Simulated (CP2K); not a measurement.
# PM6 run of CH3AlO2 (SMILES O=C[O][AlH2])

Aim: the energy difference between two shapes of CH3AlO2 at PM6, from 2 runs. 

The results are computed with CP2K 2026.2.

2 further runs of the same task are left out: 2 set aside as unsound or not needed.

### Step 1. The structure to begin with

CH3AlO2 has 7 atoms, charge 0, and is taken as a singlet. As SMILES, `O=C[O][AlH2]`. Geometry: a GFN2-xTB relaxation, a rough one for these elements and not checked as a minimum. This is one conformer, not always the lowest.

Bond lengths: O1–C2 1.188 Å, C2–O3 1.329 Å, O3–Al4 1.672 Å, C2–H5 1.106 Å, Al4–H6 1.528 Å, Al4–H7 1.529 Å. Angles: O1–C2–O3 124.8°, C2–O3–Al4 173.9°, O1–C2–H5 123.5°, O3–C2–H5 111.7°, O3–Al4–H6 115.0°, O3–Al4–H7 121.2°, H6–Al4–H7 123.8°.

### Step 2. A single-point energy at PM6

molecule.xyz

```xyz
7

O      0.787360    -2.221420     0.293650
C      0.973820    -1.065190     0.490560
O      0.166950    -0.088050     0.089560
Al    -0.952910     1.014060    -0.482820
H      1.851680    -0.672450     1.037090
H     -0.630790     2.476880    -0.181170
H     -2.196110     0.556170    -1.246860
```

molecule.inp

```
&GLOBAL
  PROJECT_NAME molecule
  RUN_TYPE ENERGY
  PRINT_LEVEL MEDIUM
&END GLOBAL
&FORCE_EVAL
  METHOD QS
  &DFT
    &QS
      METHOD PM6
      EPS_DEFAULT 1.0E-10
      &SE
        &COULOMB
          CUTOFF [angstrom] 50
          RC_RANGE [angstrom] 0
        &END COULOMB
        &EXCHANGE
          CUTOFF [angstrom] 50
          RC_RANGE [angstrom] 0
        &END EXCHANGE
      &END SE
    &END QS
    &POISSON
      PERIODIC NONE
      POISSON_SOLVER ANALYTIC
    &END POISSON
    &SCF
      SCF_GUESS ATOMIC
      EPS_SCF 1.0E-07
      MAX_SCF 50
      &OT
        MINIMIZER CG
        PRECONDITIONER FULL_ALL
      &END OT
      &OUTER_SCF
        EPS_SCF 1.0E-07
        MAX_SCF 10
      &END OUTER_SCF
    &END SCF
    &PRINT
      &MOMENTS
        PERIODIC F
        REFERENCE COM
        MAX_MOMENT 1
      &END MOMENTS
      &MO_CUBES
        NLUMO 3
        NHOMO -1
        WRITE_CUBE F
      &END MO_CUBES
      &HIRSHFELD OFF
      &END HIRSHFELD
    &END PRINT
  &END DFT
  &SUBSYS
    &CELL
      ABC 12 12.7 10.3
      PERIODIC NONE
    &END CELL
    &TOPOLOGY
      COORD_FILE_NAME molecule.xyz
      COORD_FILE_FORMAT XYZ
      &CENTER_COORDINATES
      &END CENTER_COORDINATES
    &END TOPOLOGY
  &END SUBSYS
&END FORCE_EVAL
```

Command:

```console
OMP_NUM_THREADS=1 cp2k.psmp molecule.inp > molecule.out
```

Output:

```text
CP2K| version string:                                       CP2K version 2026.2
[...]
 GLOBAL| Method name                                                        CP2K
[...]
 GLOBAL| Run type                                                         ENERGY
[...]
                             - Atoms:                                          7
[...]
                             - Spherical basis functions:                     24
[...]
 Number of electrons:                                                         22
[...]
     1 OT CG       0.15E+00    0.0     0.37927802       -24.8884488014 -2.49E+01
[...]
     5 OT CG       0.32E+00    0.0     0.00000002       -29.2299230968 -7.35E-13
  *** SCF run converged in     5 steps ***
  Core-core repulsion energy [eV]:                           1170.58750848457566
  Core Hamiltonian energy [eV]:                             -1333.20583660395869
  Two-electron integral energy [eV]:                        -1265.53665872993497
  Electronic energy [eV]:                                   -1965.97416596892617
  Total energy [eV]:                                         -795.38665748435074
  Atomic reference energy [eV]:                               794.05993265896984
  Heat of formation [kcal/mol]:                               -30.59500371949888
[...]
 SE_DIPOLE| Moment [Debye]         -0.11342897      -2.99636150      -0.29647003
 SE_DIPOLE| Derivative [a.u.]       0.00000000       0.00000000       0.00000000
 *** WARNING in qs_scf_post_se.F:140 :: Printing of MO cube files not ***
 *** implemented for Semi-Empirical method.                           ***
 ENERGY| Total FORCE_EVAL ( QS ) energy [hartree]            -29.229923096789165
[...]
```

It took 1.6 s on 1 thread of Intel Xeon Platinum 8375C at 2.90GHz (Ice Lake), shared host; peak memory 0.18 GiB.

### Step 3. The distorted shape, same level

molecule.xyz

```xyz
7

O      0.795103    -2.325951     0.280980
C      0.913185    -1.007639     0.562719
O      0.191154    -0.080562     0.140466
Al    -0.944641     0.937550    -0.425906
H      1.864282    -0.547232     1.013422
H     -0.649936     2.469045    -0.206187
H     -2.115214     0.646041    -1.281786
```

mol.inp

```
&GLOBAL
    PROJECT mol
    RUN_TYPE ENERGY
    PRINT_LEVEL MEDIUM
&END

&FORCE_EVAL
    METHOD QUICKSTEP
    &DFT
        &QS
            METHOD PM6
            EPS_DEFAULT 1.0E-10
            &SE
                &COULOMB
                    CUTOFF [angstrom] 50
                    RC_RANGE [angstrom] 0
                &END
                &EXCHANGE
                    CUTOFF [angstrom] 50
                    RC_RANGE [angstrom] 0
                &END
            &END
        &END
        &POISSON
            PERIODIC NONE
            POISSON_SOLVER ANALYTIC
        &END
        &SCF
            SCF_GUESS ATOMIC
            EPS_SCF 1.0E-07
            MAX_SCF 50
            &OT
                MINIMIZER CG
                PRECONDITIONER FULL_ALL
            &END
            &OUTER_SCF
                EPS_SCF 1.0E-07
                MAX_SCF 10
            &END
        &END
        &PRINT
            &MOMENTS
                PERIODIC F
                REFERENCE COM
                MAX_MOMENT 1
            &END
            &MO_CUBES
                NLUMO 3
                NHOMO -1
                WRITE_CUBE F
            &END
            &HIRSHFELD OFF
            &END
        &END
    &END
    &SUBSYS
        &CELL
            ABC 12 12.8 10.3
            PERIODIC NONE
        &END
        &TOPOLOGY
            COORD_FILE_NAME molecule.xyz
            COORD_FILE_FORMAT XYZ
            &CENTER_COORDINATES
            &END
        &END
    &END
&END
```

Command:

```console
OMP_NUM_THREADS=1 cp2k.psmp -i mol.inp -o mol.out
```

Output:

```text
CP2K| version string:                                       CP2K version 2026.2
[...]
 GLOBAL| Method name                                                        CP2K
[...]
 GLOBAL| Run type                                                         ENERGY
[...]
                             - Atoms:                                          7
[...]
                             - Spherical basis functions:                     24
[...]
 Number of electrons:                                                         22
[...]
     1 OT CG       0.15E+00    0.0     0.36951453       -25.0401581464 -2.50E+01
[...]
     6 OT CG       0.37E+00    0.0     0.00000004       -29.1869451975 -1.13E-12
  *** SCF run converged in     6 steps ***
  Core-core repulsion energy [eV]:                           1155.81903387116859
  Core Hamiltonian energy [eV]:                             -1329.86777931289862
  Two-electron integral energy [eV]:                        -1240.33684785581204
  Electronic energy [eV]:                                   -1950.03620324080453
  Total energy [eV]:                                         -794.21716936963594
  Atomic reference energy [eV]:                               794.05993265896984
  Heat of formation [kcal/mol]:                                -3.62596497453124
[...]
 SE_DIPOLE| Moment [Debye]          0.46964829      -4.00140291      -0.63899253
 SE_DIPOLE| Derivative [a.u.]       0.00000000       0.00000000       0.00000000
 *** WARNING in qs_scf_post_se.F:140 :: Printing of MO cube files not ***
 *** implemented for Semi-Empirical method.                           ***
 ENERGY| Total FORCE_EVAL ( QS ) energy [hartree]            -29.186945197507026
[...]
```

Wall time 1.6 s (1 thread of Intel Xeon Platinum 8375C at 2.90GHz (Ice Lake), shared host); peak memory 0.18 GiB.

### Step 4. Results

Level: PM6.

| quantity | value |
| --- | --- |
| first shape: total energy | -29.22992 Eh |
| first shape: dipole moment | 3.01 D |
| first shape: heat of formation | -30.6 kcal/mol |
| distorted shape: total energy | -29.18695 Eh |
| distorted shape: dipole moment | 4.08 D |
| distorted shape: heat of formation | -3.6 kcal/mol |
| energy change with the atoms displaced | 1.169 eV |

With the atoms displaced the energy rises by 1.17 eV (113 kJ/mol). The first shape isn't relaxed at this level, so the change isn't measured from a minimum.
